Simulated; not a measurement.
# CdSeS3: from a guess to a relaxed structure, part 2 of 3

Aim: relax a trial structure of CdSeS3 and see where it ends.

DFT PBE, scalar-relativistic, plane waves, PAW.

## 3. Coarse relaxation

File input.yaml:

```yaml
crystal:
  lattice:
    - [3.36793384, 1.94447751, 2.77875427]
    - [-3.36793384, 1.94447751, 2.77875427]
    - [0.0, -3.88895502, 2.77875427]
  atoms:
    - { symbol: Cd, position: [0.5, 0.5, 0.5] }
    - { symbol: Se, position: [0.0, 0.0, 0.0] }
    - { symbol: S, position: [0.0, 0.5, 0.5] }
    - { symbol: S, position: [0.5, 0.0, 0.5] }
    - { symbol: S, position: [0.5, 0.5, 0.0] }
basis:
  ecutwfc: 420
kpoints:
  mp_grid: { grid: [6, 6, 6] }
hamiltonian:
  xc: pbe
scf:
  occupations: { method: gaussian, width: 0.1 }
  lower_state_search: "off"
output:
  forces: true
  stress: true
  eigenvalues: true
relax:
  adjacent_minimum: "off"
  f_tol: 0.04
  max_steps: 70
  cell: { stress_tol: 0.4 }
```

Launch:

```console
$ dft run input.yaml --threads 1 --pin off --max-ram 2560MiB --backend cpu --events-out ev --progress --plain --runs-dir out
```

The log of the run:

```text
Warning: RAYON_NUM_THREADS=1 ignored (pool sized by the plan → 1); use --threads N
Engine: dft, aarch64-unknown-linux-gnu
Pseudopotentials: kind: paw
Pseudopotential: Cd, paw, valence charge 20, recommended cutoff 420 eV (normal), Cd.paw
Pseudopotential: Se, paw, valence charge 16, recommended cutoff 420 eV (normal), Se.paw
Pseudopotential: S, paw, valence charge 6, recommended cutoff 420 eV (normal), S.paw
Functional definition: PBE
  parameter kappa = 0.804
  parameter beta = 0.06672455060314922
  exchange = pbe_x(kappa = kappa, mu = beta*pi^2/3)
  correlation = pbe_c(beta = beta)
Crystal: 5 atoms, lattice volume = 109.186 Å³
Basis set: ecut = 420 eV, 2103 PW (Γ), exchange–correlation on 64×64×64 points (8 copies of the dense FFT grid, shifted against one another)
Bands: 33, of which v1, the nominal top of the filled ones, is band 27 counted from 1 (26 counted from 0)
Symmetry: 12 space group operations
Space group: R-3m (ITA 166), of the structure as read, at distance tolerance 4.8e-5 Å
k-points: 32 of 216
Non-local potential: Cd, projectors of the file, l = 0: 3, l = 1: 2, l = 2: 2, l = 3: 1
Non-local potential: Se, projectors of the file, l = 0: 2, l = 1: 2, l = 2: 3, l = 3: 1
Non-local potential: S, projectors of the file, l = 0: 2, l = 1: 2, l = 2: 2
PAW form: soft (Blöchl's): semilocal exchange-correlation on the pseudo side does not see the compensation charge
PAW one-centre angular grid: Cd, 590 points (default); XC on 64 Gauss nodes
PAW one-centre angular grid: Se, 590 points (default); XC on 64 Gauss nodes
PAW one-centre angular grid: S, 110 points (default); XC on 64 Gauss nodes
Initial density: superposition of atomic densities (neutral atoms: chi_scale 0, normalization atom), corrected by the library's trained network
Initial wavefunctions: pseudopotential atomic-orbital guess
Functional: x = pbe(κ = 0.804, μ = 0.2195149727645171), c = pbe(β = 0.06672455060314922)
SCF iter   1: F=—  HF=-16424.699497 eV  |F-HF|=—  |Δ(HF+E_count)|=         —  Δρ=2.08e-3  dr2=9.04e-3  ethr=1.77e-3  ⟨swp⟩=6.6  Hψ=4426  notcnv=0
preconditioner: auto → Kerker (q_TF=auto, 2.426 Å⁻¹)  [metal: Δε(μ)=0.010 eV  Ē_g=9.873 eV  σ=0.100 eV  W_gap=0.06  n_scr=26 (ndim 8)  ℏωp=21.3 eV  f_vac=0.002  D(μ)=6.06/eV (n_scr^D=56)]
SCF iter   2: F=—  HF=-16424.700472 eV  |F-HF|=—  |Δ(HF+E_count)|=   9.75e-4  Δρ=9.98e-4  dr2=2.60e-3  ethr=1.67e-5  ⟨swp⟩=2.1  Hψ=1568  notcnv=0
SCF iter   3: F=—  HF=-16424.700364 eV  |F-HF|=—  |Δ(HF+E_count)|=   1.08e-4  Δρ=2.35e-4  dr2=1.93e-4  ethr=4.82e-6  ⟨swp⟩=1.0  Hψ=1029  notcnv=0  defer=1
SCF iter   4: F=—  HF=-16424.700348 eV  |F-HF|=—  |Δ(HF+E_count)|=   1.63e-5  Δρ=6.97e-5  dr2=8.73e-6  ethr=3.57e-7  ⟨swp⟩=1.7  Hψ=1345  notcnv=0  defer=1
SCF iter   5: F=—  HF=-16424.700547 eV  |F-HF|=—  |Δ(HF+E_count)|=   1.99e-4  Δρ=2.33e-5  dr2=1.04e-6  ethr=1.62e-8  ⟨swp⟩=2.0  Hψ=1741  notcnv=0  defer=1
SCF iter   6: F=—  HF=-16424.700546 eV  |F-HF|=—  |Δ(HF+E_count)|=   3.68e-7  Δρ=1.04e-5  dr2=1.55e-7  ethr=1.93e-9  ⟨swp⟩=2.0  Hψ=1726  notcnv=0  defer=1
SCF iter   7: F=-16424.700546 eV  HF=-16424.700546 eV  |F-HF|=2.59e-9  |Δ(HF+E_count)|=   1.38e-8  Δρ=2.81e-6  dr2=1.16e-8  ethr=1.85e-10  ⟨swp⟩=7.2  Hψ=4173  notcnv=0
SCF 1 converged in 7 iterations: F = -16424.700546 eV  dr2 = 1.16e-8
relax step   1: F+E_penalty+E_count = -16424.70054638 eV  Δ(F+E_penalty+E_count) = +0.000e0 eV  max|allowed force component| = 1.357e-29 eV/Å  Δτ_max = 0.0000 Å  P = +5.632 GPa  Ω = 109.186 Å³  (7 SCF iters, dr2 threshold 1.00e-7 eV, accepted)
Crystal: 5 atoms, lattice volume = 117.133 Å³
Basis set: ecut = 420 eV, 2313 PW (Γ), exchange–correlation on 64×64×64 points (8 copies of the dense FFT grid, shifted against one another)
Initial density: handed on by an earlier stage of this run
Initial wavefunctions: those handed on with the density
iter 1 solved again at ethr=3.95e-4 eV; its pass at ethr=3.10e-3 eV (dr2=2.13e-1 eV) is discarded
SCF iter   1: F=—  HF=-16424.886085 eV  |F-HF|=—  |Δ(HF+E_count)|=         —  Δρ=7.71e-3  dr2=2.13e-1  ethr=3.95e-4  ⟨swp⟩=1.0  Hψ=5151  notcnv=0
preconditioner: auto → Kerker (q_TF=auto, 2.398 Å⁻¹)  [metal: Δε(μ)=0.019 eV  Ē_g=9.577 eV  σ=0.100 eV  W_gap=0.11  n_scr=26 (ndim 8)  ℏωp=20.6 eV  f_vac=0.008  D(μ)=6.79/eV (n_scr^D=80)]
SCF iter   2: F=—  HF=-16424.870349 eV  |F-HF|=—  |Δ(HF+E_count)|=   1.57e-2  Δρ=4.24e-3  dr2=6.98e-2  ethr=3.95e-4  ⟨swp⟩=1.0  Hψ=1056  notcnv=0
SCF iter   3: F=—  HF=-16424.863487 eV  |F-HF|=—  |Δ(HF+E_count)|=   6.86e-3  Δρ=5.85e-4  dr2=1.23e-3  ethr=1.29e-4  ⟨swp⟩=1.0  Hψ=1056  notcnv=0
SCF iter   4: F=—  HF=-16424.862986 eV  |F-HF|=—  |Δ(HF+E_count)|=   5.01e-4  Δρ=3.42e-4  dr2=1.52e-4  ethr=2.27e-6  ⟨swp⟩=2.0  Hψ=1747  notcnv=0
SCF iter   5: F=—  HF=-16424.863144 eV  |F-HF|=—  |Δ(HF+E_count)|=   1.58e-4  Δρ=8.33e-5  dr2=2.58e-5  ethr=2.81e-7  ⟨swp⟩=2.0  Hψ=1565  notcnv=0
SCF iter   6: F=—  HF=-16424.863143 eV  |F-HF|=—  |Δ(HF+E_count)|=   8.77e-7  Δρ=4.58e-5  dr2=4.08e-6  ethr=4.78e-8  ⟨swp⟩=1.8  Hψ=1473  notcnv=0
SCF iter   7: F=—  HF=-16424.863143 eV  |F-HF|=—  |Δ(HF+E_count)|=   4.05e-7  Δρ=1.86e-5  dr2=5.38e-7  ethr=7.56e-9  ⟨swp⟩=2.2  Hψ=1789  notcnv=0
SCF iter   8: F=-16424.863143 eV  HF=-16424.863143 eV  |F-HF|=2.41e-8  |Δ(HF+E_count)|=   6.11e-8  Δρ=3.81e-6  dr2=2.33e-8  ethr=9.26e-10  ⟨swp⟩=5.4  Hψ=4187  notcnv=0
SCF 2 converged in 8 iterations: F = -16424.863143 eV  dr2 = 2.33e-8
relax step   2: F+E_penalty+E_count = -16424.86314340 eV  Δ(F+E_penalty+E_count) = -1.626e-1 eV  max|allowed force component| = 2.745e-29 eV/Å  Δτ_max = 0.0000 Å  P = +1.233 GPa  Ω = 117.133 Å³  energy of the carried Pulay correction = -9.743e-4 eV  (8 SCF iters, dr2 threshold 5.00e-7 eV, accepted)
Crystal: 5 atoms, lattice volume = 119.603 Å³
Basis set: ecut = 420 eV, 2349 PW (Γ), exchange–correlation on 64×64×64 points (8 copies of the dense FFT grid, shifted against one another)
iter 1 solved again at ethr=3.65e-5 eV; its pass at ethr=3.10e-3 eV (dr2=1.97e-2 eV) is discarded
SCF iter   1: F=—  HF=-16424.877148 eV  |F-HF|=—  |Δ(HF+E_count)|=         —  Δρ=2.33e-3  dr2=1.96e-2  ethr=3.65e-5  ⟨swp⟩=1.1  Hψ=5080  notcnv=0
preconditioner: auto → Kerker (q_TF=auto, 2.390 Å⁻¹)  [metal: Δε(μ)=0.028 eV  Ē_g=9.476 eV  σ=0.100 eV  W_gap=0.15  n_scr=26 (ndim 8)  ℏωp=20.4 eV  f_vac=0.008  D(μ)=7.37/eV (n_scr^D=80)]
SCF iter   2: F=—  HF=-16424.875798 eV  |F-HF|=—  |Δ(HF+E_count)|=   1.35e-3  Δρ=1.27e-3  dr2=6.28e-3  ethr=3.64e-5  ⟨swp⟩=1.0  Hψ=1056  notcnv=0
SCF iter   3: F=—  HF=-16424.875249 eV  |F-HF|=—  |Δ(HF+E_count)|=   5.49e-4  Δρ=2.17e-4  dr2=1.94e-4  ethr=1.16e-5  ⟨swp⟩=2.0  Hψ=1210  notcnv=0
SCF iter   4: F=—  HF=-16424.875302 eV  |F-HF|=—  |Δ(HF+E_count)|=   5.35e-5  Δρ=1.08e-4  dr2=1.42e-5  ethr=3.59e-7  ⟨swp⟩=2.1  Hψ=1694  notcnv=0
SCF iter   5: F=—  HF=-16424.875305 eV  |F-HF|=—  |Δ(HF+E_count)|=   2.55e-6  Δρ=2.65e-5  dr2=2.43e-6  ethr=2.63e-8  ⟨swp⟩=2.0  Hψ=1806  notcnv=0
SCF iter   6: F=-16424.875304 eV  HF=-16424.875304 eV  |F-HF|=7.87e-8  |Δ(HF+E_count)|=   1.11e-6  Δρ=1.15e-5  dr2=2.84e-7  ethr=9.26e-10  ⟨swp⟩=6.4  Hψ=4701  notcnv=0
SCF 3 converged in 6 iterations: F = -16424.875304 eV  dr2 = 2.84e-7
relax step   3: F+E_penalty+E_count = -16424.87530378 eV  Δ(F+E_penalty+E_count) = -1.216e-2 eV  max|allowed force component| = 2.155e-28 eV/Å  Δτ_max = 0.0000 Å  P = +0.189 GPa  Ω = 119.603 Å³  energy of the carried Pulay correction = -1.263e-3 eV  (6 SCF iters, dr2 threshold 5.00e-7 eV, accepted)
[... from here on, the SCF cycles and remarks between the steps are left out ...]
relax step   4: F+E_penalty+E_count = -16424.88063154 eV  Δ(F+E_penalty+E_count) = -5.328e-3 eV  max|allowed force component| = 3.230e-28 eV/Å  Δτ_max = 0.0000 Å  P = -0.181 GPa  Ω = 120.565 Å³  energy of the carried Pulay correction = -1.374e-3 eV  (6 SCF iters, dr2 threshold 5.00e-7 eV, accepted)
relax step   5: F+E_penalty+E_count = -16424.89135445 eV  Δ(F+E_penalty+E_count) = -1.072e-2 eV  max|allowed force component| = 1.336e-29 eV/Å  Δτ_max = 0.0000 Å  P = -0.294 GPa  Ω = 120.864 Å³  energy of the carried Pulay correction = -1.407e-3 eV  (6 SCF iters, dr2 threshold 5.00e-7 eV, accepted)
relax step   6: F+E_penalty+E_count = -16424.95105225 eV  Δ(F+E_penalty+E_count) = -5.970e-2 eV  max|allowed force component| = 4.303e-28 eV/Å  Δτ_max = 0.0000 Å  P = -0.267 GPa  Ω = 120.716 Å³  energy of the carried Pulay correction = -1.389e-3 eV  (6 SCF iters, dr2 threshold 5.00e-7 eV, accepted)
relax step   7: F+E_penalty+E_count = -16425.11155249 eV  Δ(F+E_penalty+E_count) = -1.605e-1 eV  max|allowed force component| = 2.624e-29 eV/Å  Δτ_max = 0.0000 Å  P = +0.124 GPa  Ω = 119.368 Å³  energy of the carried Pulay correction = -1.231e-3 eV  (8 SCF iters, dr2 threshold 5.00e-7 eV, accepted)
relax step   8: F+E_penalty+E_count = -16425.41829422 eV  Δ(F+E_penalty+E_count) = -3.067e-1 eV  max|allowed force component| = 4.245e-28 eV/Å  Δτ_max = 0.0000 Å  P = +0.283 GPa  Ω = 117.695 Å³  energy of the carried Pulay correction = -1.033e-3 eV  (7 SCF iters, dr2 threshold 5.00e-7 eV, accepted)
relax step   9: F+E_penalty+E_count = -16425.80759831 eV  Δ(F+E_penalty+E_count) = -3.893e-1 eV  max|allowed force component| = 4.285e-28 eV/Å  Δτ_max = 0.0000 Å  P = +0.256 GPa  Ω = 115.572 Å³  energy of the carried Pulay correction = -7.776e-4 eV  (7 SCF iters, dr2 threshold 5.00e-7 eV, accepted)
relax step  10: F+E_penalty+E_count = -16426.19077212 eV  Δ(F+E_penalty+E_count) = -3.832e-1 eV  max|allowed force component| = 1.087e-28 eV/Å  Δτ_max = 0.0000 Å  P = +0.397 GPa  Ω = 112.705 Å³  energy of the carried Pulay correction = -4.265e-4 eV  (7 SCF iters, dr2 threshold 5.00e-7 eV, accepted)
relax step  11: F+E_penalty+E_count = -16426.45447859 eV  Δ(F+E_penalty+E_count) = -2.637e-1 eV  max|allowed force component| = 1.077e-28 eV/Å  Δτ_max = 0.0000 Å  P = +0.557 GPa  Ω = 109.489 Å³  energy of the carried Pulay correction = -2.217e-5 eV  (6 SCF iters, dr2 threshold 5.00e-7 eV, accepted)
relax step  12: F+E_penalty+E_count = -16426.50974703 eV  Δ(F+E_penalty+E_count) = -5.527e-2 eV  max|allowed force component| = 4.317e-28 eV/Å  Δτ_max = 0.0000 Å  P = -0.349 GPa  Ω = 108.368 Å³  energy of the carried Pulay correction = +1.225e-4 eV  (5 SCF iters, dr2 threshold 5.00e-7 eV, accepted)
relax step  13: F+E_penalty+E_count = -16426.51071189 eV  Δ(F+E_penalty+E_count) = -9.649e-4 eV  max|allowed force component| = 2.892e-29 eV/Å  Δτ_max = 0.0000 Å  P = -0.018 GPa  Ω = 108.176 Å³  energy of the carried Pulay correction = +1.469e-4 eV  (4 SCF iters, dr2 threshold 5.00e-7 eV, accepted)
relax step  14: F+E_penalty+E_count = -16426.94604039 eV  Δ(F+E_penalty+E_count) = -4.353e-1 eV  max|allowed force component| = 2.892e-29 eV/Å  Δτ_max = 0.0000 Å  P = +4.120 GPa  Ω = 108.176 Å³  stress off target by 1.16e1 GPa  SCF on the basis re-selected at this cell (its energy is not comparable with the rows above)  (7 SCF iters)
relax step  15: F+E_penalty+E_count = -16427.17975632 eV  Δ(F+E_penalty+E_count) = -2.337e-1 eV  max|allowed force component| = 1.107e-28 eV/Å  Δτ_max = 0.0000 Å  P = +2.681 GPa  Ω = 110.340 Å³  energy of the carried Pulay correction = -2.953e-4 eV  (5 SCF iters, dr2 threshold 5.00e-7 eV, accepted)
relax step  16: F+E_penalty+E_count = -16427.32238565 eV  Δ(F+E_penalty+E_count) = -1.426e-1 eV  max|allowed force component| = 6.429e-28 eV/Å  Δτ_max = 0.0000 Å  P = +1.516 GPa  Ω = 112.565 Å³  energy of the carried Pulay correction = -5.932e-4 eV  (5 SCF iters, dr2 threshold 5.00e-7 eV, accepted)
relax step  17: F+E_penalty+E_count = -16427.39045316 eV  Δ(F+E_penalty+E_count) = -6.807e-2 eV  max|allowed force component| = 1.067e-28 eV/Å  Δτ_max = 0.0000 Å  P = +0.523 GPa  Ω = 114.931 Å³  energy of the carried Pulay correction = -9.035e-4 eV  (5 SCF iters, dr2 threshold 5.00e-7 eV, accepted)
relax step  18: F+E_penalty+E_count = -16427.39972659 eV  Δ(F+E_penalty+E_count) = -9.273e-3 eV  max|allowed force component| = 5.150e-28 eV/Å  Δτ_max = 0.0000 Å  P = -0.458 GPa  Ω = 117.507 Å³  energy of the carried Pulay correction = -1.235e-3 eV  (5 SCF iters, dr2 threshold 5.00e-7 eV, accepted)
relax step  19: F+E_penalty+E_count = -16427.40172718 eV  Δ(F+E_penalty+E_count) = -2.001e-3 eV  max|allowed force component| = 2.272e-29 eV/Å  Δτ_max = 0.0000 Å  P = -0.041 GPa  Ω = 116.529 Å³  energy of the carried Pulay correction = -1.109e-3 eV  (4 SCF iters, dr2 threshold 5.00e-7 eV, accepted)
Basis set: ecut = 420 eV, 2265 PW (Γ), exchange–correlation on 80×80×80 points (8 copies of the dense FFT grid, shifted against one another)
iter 1 solved again at ethr=1.61e-7 eV; its pass at ethr=3.10e-3 eV (dr2=8.70e-5 eV) is discarded
SCF iter   1: F=—  HF=-16427.398641 eV  |F-HF|=—  |Δ(HF+E_count)|=         —  Δρ=5.22e-4  dr2=9.94e-6  ethr=1.61e-7  ⟨swp⟩=3.7  Hψ=7132  notcnv=0
preconditioner: auto → LDOS  [metal: Δε(μ)=0.013 eV  Ē_g=9.491 eV  σ=0.100 eV  W_gap=0.07  n_scr=26 (ndim 8)  ℏωp=20.6 eV  f_vac=0.115  D(μ)=2.56/eV (n_scr^D=14)  β→1.0]
SCF iter   2: F=—  HF=-16427.404947 eV  |F-HF|=—  |Δ(HF+E_count)|=   6.31e-3  Δρ=3.20e-5  dr2=1.16e-6  ethr=1.84e-8  ⟨swp⟩=2.1  Hψ=1792  notcnv=0
SCF iter   3: F=—  HF=-16427.404949 eV  |F-HF|=—  |Δ(HF+E_count)|=   2.07e-6  Δρ=2.27e-5  dr2=4.61e-7  ethr=2.15e-9  ⟨swp⟩=2.0  Hψ=1915  notcnv=0
SCF iter   4: F=—  HF=-16427.404950 eV  |F-HF|=—  |Δ(HF+E_count)|=   7.66e-7  Δρ=3.11e-6  dr2=8.17e-9  ethr=8.54e-10  ⟨swp⟩=2.0  Hψ=1883  notcnv=0
SCF iter   5: F=-16427.404950 eV  HF=-16427.404950 eV  |F-HF|=1.26e-9  |Δ(HF+E_count)|=   4.17e-8  Δρ=1.11e-6  dr2=1.14e-9  ethr=5.93e-12  ⟨swp⟩=5.7  Hψ=4113  notcnv=0
SCF 20 converged in 5 iterations: F = -16427.404950 eV  dr2 = 1.14e-9
relax step  20: F+E_penalty+E_count = -16427.40495004 eV  Δ(F+E_penalty+E_count) = -3.223e-3 eV  max|allowed force component| = 8.835e-30 eV/Å  Δτ_max = 0.0000 Å  P = +0.009 GPa  Ω = 116.529 Å³  stress off target by 9.06e-2 GPa  SCF on the basis re-selected at this cell (its energy is not comparable with the rows above)  (5 SCF iters)
basis re-selected at this cell: Δ(F+E_penalty+E_count) = -3.223e-3 eV, ΔP = +0.051 GPa vs the last step (what re-selecting the basis moved, of the pressure what is left beyond the Pulay correction that the steps carried, after the strain that the cell walked since its last selection, with what the two solves' SCF thresholds leave and, on support functions, any second-order correction that the steps lacked; it is no measure of the basis error at this ecutwfc). The dense FFT grid was sized anew with the basis: this SCF ran on 40×40×40 points, the steps before it on 36×36×36, so part of this shift can come from that change (see relax.cell in the input reference). This SCF's stress stands 9.06e-2 GPa from its target on what of the cell is left free (relax.cell.stress_tol is 4.00e-1 GPa) and its largest allowed force component is 8.84e-30 eV/Å (relax.f_tol is 4.00e-2 eV/Å): within both
SCF converged after 5 iterations
Free energy (F): -16427.404950 eV
Harris-Foulkes:  -16427.404950 eV  (|F-HF|=1.26e-9)
Internal energy: -16427.392164 eV  (E = F + TS)
E sigma→0 (E₀):  -16427.398557 eV
Entropy (-TS):   -0.012786 eV (-2.557 meV/atom)
Fermi energy:    6.906637 eV
--- Per-component energies (eV) ---
  E_band       = -928.384344
  E_kinetic    = 933.978450
  E_local      = -7132.022090  (includes V_loc(G=0)·N_el)
  E_nonlocal   = -472.105606
  E_hartree    = 3328.527369
  E_xc         = -567.606600
  E_vxc        = -575.955577  (∫ρ·V_xc dr)
  E_paw        = -7796.850235  (= ΣΔE_a)
  E_vpaw       = -339.331577  (= ΣTr[D̂ρ^β])
  E_aug_tail   = -0.000604  (compensation charges beyond the density's cutoff)
  E_ewald      = -4721.312849
  E_smearing   = -0.012786  (= −TS)
  E_closure    = 0.000000  (closes the sum)
  Σ components = -16427.404950   (vs F -16427.404950, Δ=0.00e0)
--- Forces (eV/Å), atoms counted from 1 ---
  atom   1  Cd     0.00000000     0.00000000     0.00000000
  atom   2  Se    -0.00000000     0.00000000    -0.00000000
  atom   3  S     -0.00000000     0.00000000    -0.00000000
  atom   4  S      0.00000000     0.00000000     0.00000000
  atom   5  S      0.00000000     0.00000000     0.00000000
  max |Σ_I F_I| component: 4.68e-29 eV/Å
--- Stress (GPa, compression-positive) ---
       -0.031521       0.000000       0.000000
        0.000000      -0.031521       0.000000
        0.000000       0.000000       0.090587
  P = ⅓ Tr σ = 0.0092 GPa (0.092 kbar)
--- Band table (eV; the first three rows and the last of 32) ---
  k-point 0: bands = ["-95.5532", "-56.6315", "-56.6315", "-56.6214", "-40.9491", "-40.9491", "-40.6604", "-40.6604", "-40.5637", "-8.3624", "-4.9889", "-4.9889", "-4.3991", "-1.4511", "-1.4511", "-1.4038", "-1.1098", "-1.1098", "0.2038", "0.7639", "0.7639", "2.9046", "4.6817", "4.6817", "6.0462", "6.3926", "7.5091", "7.8960", "7.8960", "10.5672", "10.5672", "11.4505", "12.2490"]
  k-point 1: bands = ["-95.5532", "-56.6315", "-56.6315", "-56.6214", "-40.9491", "-40.9491", "-40.6604", "-40.6604", "-40.5637", "-8.2097", "-5.2946", "-5.0298", "-4.5355", "-1.4843", "-1.4571", "-1.4487", "-1.3259", "-1.1175", "0.6593", "1.0811", "1.4681", "2.9795", "4.3016", "4.6174", "6.2228", "6.6601", "6.8790", "7.1909", "7.8998", "9.6615", "10.3189", "11.7357", "12.4363"]
  k-point 2: bands = ["-95.5532", "-56.6315", "-56.6315", "-56.6214", "-40.9491", "-40.9491", "-40.6604", "-40.6604", "-40.5637", "-7.7636", "-6.1223", "-5.1077", "-4.6265", "-1.7400", "-1.4654", "-1.4572", "-1.3965", "-1.1275", "1.4293", "1.9073", "2.9864", "3.3774", "3.7669", "4.4373", "5.5079", "5.7220", "5.9875", "7.6583", "8.0028", "8.1609", "9.8032", "11.8152", "12.8122"]
  k-point 31: bands = ["-95.5532", "-56.6315", "-56.6315", "-56.6214", "-40.9491", "-40.9491", "-40.6604", "-40.6604", "-40.5637", "-8.1724", "-4.7742", "-4.7742", "-4.3398", "-2.1753", "-1.8649", "-1.8649", "-1.5155", "-1.5155", "0.2711", "1.0018", "1.0018", "1.7006", "6.0108", "6.0108", "6.5728", "7.5532", "8.0656", "8.0656", "10.5740", "10.5740", "10.9480", "10.9480", "11.2787"]
--- Relaxed structure (18 steps of the walk, 18 accepted, 2 SCFs on fresh bases) ---
  F+E_penalty+E_count = -16427.40495004 eV   max|allowed force component| = 8.835e-30 eV/Å   (the final SCF, on the basis selected at the relaxed cell)
  cell:  # Å, volume = 116.5295 Å³
    - [2.785175467343841, 1.6080218058113087, 4.336507595816198]
    - [-2.785175467343841, 1.6080218058113087, 4.336507595816198]
    - [1.3806122516184617e-16, -3.2160436116226174, 4.336507595816198]
  atoms:
    - { symbol: Cd, position: [0.5000000000000001, 0.5000000000000001, 0.5000000000000001] }
    - { symbol: Se, position: [1.9906560127356022e-34, -8.215170057568631e-35, 1.8711214907721772e-34] }
    - { symbol: S, position: [1.1102230246251565e-16, 0.5, 0.5] }
    - { symbol: S, position: [0.5000000000000001, 0.0, 0.5] }
    - { symbol: S, position: [0.5, 0.5, 5.551115123125783e-17] }
```

Run time: 2.2 min. Hardware: 1 thread of Arm Neoverse V2, shared host; peak memory 0.45 GiB.

The steps of the relaxation:

```
step  E - E(step 1) (eV/cell)  largest force component (eV/Å)  pressure (GPa)  volume (Å³)
   1                   0.0000                          0.0000            5.63       109.19
   2                  -0.1626                          0.0000            1.23       117.13
   3                  -0.1748                          0.0000            0.19       119.60
   4                  -0.1801                          0.0000           -0.18       120.57
   5                  -0.1908                          0.0000           -0.29       120.86
   6                  -0.2505                          0.0000           -0.27       120.72
   7                  -0.4110                          0.0000            0.12       119.37
   8                  -0.7177                          0.0000            0.28       117.70
   9                  -1.1071                          0.0000            0.26       115.57
  10                  -1.4902                          0.0000            0.40       112.70
  11                  -1.7539                          0.0000            0.56       109.49
  12                  -1.8092                          0.0000           -0.35       108.37
  13                  -1.8102                          0.0000           -0.02       108.18
  14                  -2.2455                          0.0000            4.12       108.18
  15                  -2.4792                          0.0000            2.68       110.34
  16                  -2.6218                          0.0000            1.52       112.57
  17                  -2.6899                          0.0000            0.52       114.93
  18                  -2.6992                          0.0000           -0.46       117.51
  19                  -2.7012                          0.0000           -0.04       116.53
  20                  -2.7044                          0.0000            0.01       116.53
```

Step 1 is the start. Steps 14, 20 each repeat the geometry before them on a plane-wave basis chosen anew, so the energy can jump there without any move.

Lengths and angles in the start's conventional setting:

|  | before | after | change |
| --- | --- | --- | --- |
| a (Å) | 6.736 | 5.570 | -17.3 % |
| b (Å) | 6.736 | 5.570 | -17.3 % |
| c (Å) | 8.336 | 13.010 | +56.1 % |
| volume (Å³/atom) | 21.84 | 23.31 | +6.7 % |
| shortest distance (Å) | 2.390 | 2.699 | +13.0 % |
| space group (0.01 Å) | R-3m | R-3m | same |

The run keeps the 12 symmetry operations of the start, so it could not have lowered the symmetry.

[end of part 2 of 3]
